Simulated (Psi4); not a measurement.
# GeH2Cl− (SMILES [Cl][GeH2-]), step by step

Aim: a geometry optimisation (PBE/def2-SVP), then the harmonic vibrations, then the vertical excitations (TDA-PBE/def2-SVP) of GeH2Cl−. 

The results are computed with Psi4 1.11.

## (1) The system as given

GeH2Cl− has 4 atoms, charge -1, and is taken as a singlet. SMILES: `[Cl][GeH2-]`. The shape comes from GFN2-xTB (4 decimals), which is rough for such elements, and wasn't checked as a minimum. The run starts from this shape.

Bond lengths: Cl1–Ge2 2.321 Å, Ge2–H3 1.756 Å, Ge2–H4 1.756 Å. Angles: Cl1–Ge2–H3 93.9°, Cl1–Ge2–H4 93.5°, H3–Ge2–H4 86.7°.

## (2) A structure relaxation at PBE/def2-SVP (density fitting) (run 1)

clgeh2.sdf

```

     RDKit          3D

  4  3  0  0  0  0  0  0  0  0999 V2000
   -1.5660    0.3897    1.0144 Cl  0  0  0  0  0  0  0  0  0  0  0  0
    0.0363   -0.8066   -0.1638 Ge  0  0  0  0  0  3  0  0  0  0  0  0
    0.1519    0.3841   -1.4489 H   0  0  0  0  0  0  0  0  0  0  0  0
    1.3779    0.0328    0.5983 H   0  0  0  0  0  0  0  0  0  0  0  0
  2  1  1  0
  3  2  1  0
  4  2  1  0
M  CHG  1   2  -1
M  END
$$$$
```

run.py

```python
import psi4
from rdkit import Chem

psi4.set_memory(1600000000)
psi4.set_num_threads(1)
psi4.core.set_output_file('clgeh2.out', False)

rd = Chem.SDMolSupplier('clgeh2.sdf', removeHs=False, sanitize=False)[0]
xyz = rd.GetConformer().GetPositions()
atoms = '\n'.join(f'{a.GetSymbol()} {x:.4f} {y:.4f} {z:.4f}' for a, (x, y, z) in zip(rd.GetAtoms(), xyz))
m = psi4.geometry('-1 1\n' + atoms + '')

psi4.set_options({
    'basis': 'def2-SVP',
    'reference': 'rks',
    'geom_maxiter': 60,
})

result = psi4.optimize('pbe', molecule=m)
print('E =', round(result, 9))
print(m.to_string(dtype='xyz', units='Angstrom'))
```

Run with:

```sh
$ python run.py
```

clgeh2.out:

```text
[...]
  Running in c1 symmetry.
[...]
  Nuclear repulsion =  149.538356997338752
[...]
  Multiplicity = 1
[...]
  Nalpha       = 26
  Nbeta        = 26
[...]
    Number of basis functions: 60
[...]
   @DF-RKS iter   1: -2535.82489889481803   -1.76535e+00   4.18513e-02 ADIIS/DIIS
[...]
   @DF-RKS iter   6: -2537.54753675459642   -9.09495e-13   6.71464e-09 DIIS
[...]
    Orbital Energies [Eh]
    ---------------------
    Doubly Occupied:
       1A   -396.780914     2A   -100.381899     3A    -48.913675
       4A    -43.541718     5A    -43.540267     6A    -43.539377
       7A     -8.915565     8A     -6.743836     9A     -6.737244
      10A     -6.736858    11A     -5.733060    12A     -3.954579
      13A     -3.949532    14A     -3.946320    15A     -0.858253
      16A     -0.856665    17A     -0.854067    18A     -0.851528
      19A     -0.849783    20A     -0.479635    21A     -0.239839
      22A     -0.084230    23A     -0.070629    24A     -0.046082
      25A     -0.025261    26A      0.024830
[...]
  @DF-RKS Final Energy: -2537.54753675459642
   => Energetics <=
    Nuclear Repulsion Energy =            147.8952270874896158
    One-Electron Energy =               -3838.1521975464779644
    Two-Electron Energy =                1260.4101801724943925
    DFT Exchange-Correlation Energy =    -107.7007464681022100
    Empirical Dispersion Energy =           0.0000000000000000
    VV10 Nonlocal Energy =                  0.0000000000000000
    Total Energy =                      -2537.5475367545964218
[...]
 Multipole Moments:
 ------------------------------------------------------------------------------------
     Multipole            Electronic (a.u.)      Nuclear  (a.u.)        Total (a.u.)
 ------------------------------------------------------------------------------------
 L = 1.  Multiply by 2.5417464519 to convert [e a0] to [Debye]
 Dipole X            :          1.6341243           -1.5964442            0.0376802
 Dipole Y            :         -4.1978421            3.8652160           -0.3326261
 Dipole Z            :         -1.7106287            1.6303864           -0.0802423
 Magnitude           :                                                    0.3442365
[...]
  -Total Gradient:
     Atom            X                  Y                   Z
    ------   -----------------  -----------------  -----------------
       1       -0.000006149339     0.000031450846     0.000010453138
       2        0.000051546961    -0.000152645761    -0.000058686996
       3       -0.000026786584     0.000059308740    -0.000004818047
       4       -0.000001481579     0.000052607334     0.000041132640
[...]
    Final optimized geometry and variables:
    Molecular point group: c1
    Full point group: C1
    Geometry (in Angstrom), charge = -1, multiplicity = 1:
    CL          -1.170027150875     0.768253858949     0.837722706942
    GE           0.521224133157    -0.378294662484    -0.379426378212
    H            0.591835783900     0.715087069963    -1.600287388881
    H            1.774651648127     0.375410725199     0.363408827071
[...]
```

Standard output:

```text
Some dependencies such as QCElemental have not yet finished migration to pydantic v2. If issues are encountered please downgrade pydantic or upgrade QCElemental as appropriate
	Previous geometry is closer to target in internal coordinates, so using that one.

	Best geometry has RMS(Delta(q)) = 6.76e-08

	Previous geometry is closer to target in internal coordinates, so using that one.

	Best geometry has RMS(Delta(q)) = 5.53e-07

Optimizer: Optimization complete!
E = -2537.547536755
4
-1 1 ClGeH2
Cl                   -1.170027150875     0.768253858949     0.837722706942
Ge                    0.521224133157    -0.378294662484    -0.379426378212
H                     0.591835783900     0.715087069963    -1.600287388881
H                     1.774651648127     0.375410725199     0.363408827071
```

Wall time 12 s (1 thread of AMD EPYC 9R45 (Zen 5), shared host); peak memory 0.41 GiB.

Step by step:

```csv
step,energy from the first frame kept (eV),largest force (eV/Å)
0,0.0000,1.6297
1,-0.1293,0.4337
2,-0.1371,0.1055
3,-0.1378,0.0309
4,-0.1379,0.0082
5,-0.1379,0.0088
```

After the run. Bond lengths: Cl1–Ge2 2.378 Å, Ge2–H3 1.640 Å, Ge2–H4 1.640 Å. Angles: Cl1–Ge2–H3 95.2°, Cl1–Ge2–H4 95.2°, H3–Ge2–H4 89.9°.

## (3) Vibrational wavenumbers at PBE/def2-SVP (density fitting) (run 2)

clgeh2.in

```
memory 1.6 GB

molecule geom {
  -1 1
  Cl    -1.625695     0.357298     1.040660
  Ge     0.065557    -0.789250    -0.176489
  H      0.136168     0.304132    -1.397350
  H      1.318984    -0.035545     0.566346
}

set {
  basis                      def2-SVP
  reference                  rks
  t                          400.0
  rotational_symmetry_number 1
}

e, wfn = freq('pbe', return_wfn=True)
```

Run with:

```sh
$ psi4 -n 1 clgeh2.in clgeh2.out
```

clgeh2.out, shortened:

```text
[...]
  Running in c1 symmetry.
[...]
  Nuclear repulsion =  147.895219330881673
[...]
  Multiplicity = 1
[...]
  Nalpha       = 26
  Nbeta        = 26
[...]
    Number of basis functions: 60
[...]
   @DF-RKS iter   1: -2535.84770202188793   -1.73998e+00   4.18121e-02 ADIIS/DIIS
[...]
   @DF-RKS iter  13: -2537.54753619394569    4.54747e-13   1.32968e-09 DIIS
[...]
  @DF-RKS Final Energy: -2537.54753619394569
   => Energetics <=
    Nuclear Repulsion Energy =            147.9107804829901625
    One-Electron Energy =               -3838.1858415770338979
    Two-Electron Energy =                1260.4286477409536928
    DFT Exchange-Correlation Energy =    -107.7011228408556605
    Empirical Dispersion Energy =           0.0000000000000000
    VV10 Nonlocal Energy =                  0.0000000000000000
    Total Energy =                      -2537.5475361939456889
[...]
 Multipole Moments:
[...]
  -Total Gradient:
     Atom            X                  Y                   Z
    ------   -----------------  -----------------  -----------------
       1       -0.000012421059     0.000028976089    -0.000011356547
       2        0.000155087024     0.000049359475    -0.000139913876
       3       -0.000002025047    -0.000087562355     0.000243818647
       4       -0.000123408317    -0.000000084848    -0.000104382107
[...]
  ==> Harmonic Vibrational Analysis <==
[...]
  Freq [cm^-1]                 284.5549            595.3739            633.9213
[...]
  IR activ [km/mol]            45.4428              0.0143             84.8534
[...]
  Freq [cm^-1]                 866.8217           1685.3299           1695.4913
[...]
  IR activ [km/mol]            85.2653             574.8397            616.4710
[...]
  Total E_0, Enthalpy at 0 [K]                                                        -2537.53441111 [Eh]
[...]
  Total H, Enthalpy at  400.00 [K]                                                    -2537.52770874 [Eh]
[...]
  Total G, Gibbs energy at  400.00 [K]                                                -2537.57196539 [Eh]
[...]
```

Standard output:

```text
Warning: used thermodynamics relations inappropriate for low-frequency modes: ['284.5549' '595.3739']
```

It took 46 s on 1 thread of AMD EPYC 9R45 (Zen 5), shared host; peak memory 0.4 GiB.

## (4) The excited states at TDA-PBE/def2-SVP (density fitting, save jk yes) (run 3)

input.in

```
memory 1.6 GB

molecule system {
  -1 1
  Cl
  Ge 1 r2
  H 2 r3 1 a3
  H 2 r4 3 a4 1 d4

  r2 = 2.37831
  r3 = 1.640418
  a3 = 95.17316
  r4 = 1.640413
  a4 = 89.87874
  d4 = -95.1802
}

set {
  basis def2-SVP
  save_jk true
}

from psi4.driver.procrouting.response.scf_response import tdscf_excitations
E, wfn = energy('pbe', return_wfn=True)
states = tdscf_excitations(wfn, states=6, tda=True)
```

Run with:

```sh
$ psi4 -n 1 input.in input.out
```

input.out, shortened:

```text
[...]
  Running in c1 symmetry.
[...]
  Nuclear repulsion =  147.895206859039462
[...]
  Multiplicity = 1
[...]
  Nalpha       = 26
  Nbeta        = 26
[...]
    Number of basis functions: 60
[...]
   @DF-RKS iter   1: -2535.84770341371359   -1.73998e+00   4.18121e-02 ADIIS/DIIS
[...]
   @DF-RKS iter  10: -2537.54753675619850   -7.57291e-09   4.04275e-07 DIIS
[...]
  @DF-RKS Final Energy: -2537.54753675619850
   => Energetics <=
    Nuclear Repulsion Energy =            147.8952068590394617
    One-Electron Energy =               -3838.1519267677945209
    Two-Electron Energy =                1260.4099250011549884
    DFT Exchange-Correlation Energy =    -107.7007418485982839
    Empirical Dispersion Energy =           0.0000000000000000
    VV10 Nonlocal Energy =                  0.0000000000000000
    Total Energy =                      -2537.5475367561984967
[...]
 Multipole Moments:
 ------------------------------------------------------------------------------------
     Multipole            Electronic (a.u.)      Nuclear  (a.u.)        Total (a.u.)
 ------------------------------------------------------------------------------------
 L = 1.  Multiply by 2.5417464519 to convert [e a0] to [Debye]
 Dipole X            :         -1.8392419            1.6564756           -0.1827664
 Dipole Y            :          1.8281337           -1.6464680            0.1816657
 Dipole Z            :          4.0612255           -3.8330044            0.2282211
 Magnitude           :                                                    0.3442250
[...]
**********                               WARNING                                **********
**********       The names of excited state variables changed between 1.5       **********
[...]
**********                               WARNING                                **********
**********  Length-gauge rotatory strengths are **NOT** gauge-origin invariant  **********
[...]
                                    Excitation Energy         Total Energy        Oscillator Strength             Rotatory Strength
[...]
Excited State    1 (1 A):   0.16069 au   283.55 nm f = 0.0633
[...]
Excited State    3 (1 A):   0.21878 au   208.26 nm f = 0.1251
[...]
Excited State    4 (1 A):   0.22007 au   207.04 nm f = 0.0241
[...]
Excited State    5 (1 A):   0.23131 au   196.98 nm f = 0.1067
[...]
Excited State    6 (1 A):   0.24288 au   187.60 nm f = 0.0071
[...]
```

Wall time 6 s (1 thread of AMD EPYC 9R45 (Zen 5), shared host); peak memory 0.35 GiB.

The roots found:

```csv
excited state,energy (eV),strength,label
1,4.373,0.0633,A 1
2,5.330,0.0015,A 1
3,5.953,0.1251,A 1
4,5.989,0.0241,A 1
5,6.294,0.1067,A 1
6,6.609,0.0071,A 1
```

## (5) Summary of results

| quantity | value |
| --- | --- |
| run 1, PBE/def2-SVP: total energy at the end | -2537.54754 Eh |
| run 1, PBE/def2-SVP: HOMO energy | 0.68 eV |
| run 1, PBE/def2-SVP: LUMO energy | 4.46 eV |
| run 1, PBE/def2-SVP: HOMO–LUMO gap (to an unbound level, set by the basis) | 3.78 eV |
| run 2, PBE/def2-SVP: lowest harmonic wavenumber | 285 cm⁻¹ |
| run 2, PBE/def2-SVP: highest harmonic wavenumber | 1695 cm⁻¹ |
| run 2, PBE/def2-SVP: zero-point energy | 34.5 kJ/mol |
| run 2, PBE/def2-SVP: ideal-gas entropy at 400 K (symmetry number 1 as used) | 69.4 cal/(mol K) |
| run 3, TDA-PBE/def2-SVP: ground-state or mean-field energy | -2537.54754 Eh |
| run 3, TDA-PBE/def2-SVP: HOMO energy (PBE Kohn–Sham orbitals) | 0.68 eV |
| run 3, TDA-PBE/def2-SVP: LUMO energy (PBE Kohn–Sham orbitals) | 4.46 eV |
| run 3, TDA-PBE/def2-SVP: HOMO–LUMO gap (to an unbound level, set by the basis) | 3.78 eV |
| run 3, TDA-PBE/def2-SVP: lowest excitation energy | 4.37 eV |

**Reading.** The optimisation (run 1, PBE/def2-SVP) took 6 steps and changed the energy by -0.138 eV. The HOMO (run 1, PBE/def2-SVP) lies at positive energy, 0.68 eV, as semi-local functionals often give for anions; only total energies tell whether the electron is bound. All 6 modes are real, so the shape is a minimum at this level. The brightest of the 6 transitions from the ground state lies at 5.95 eV (208 nm, f = 0.125); the lowest, at 4.37 eV, has f = 0.063. For an anion, states without diffuse functions may be basis-held continuum. 
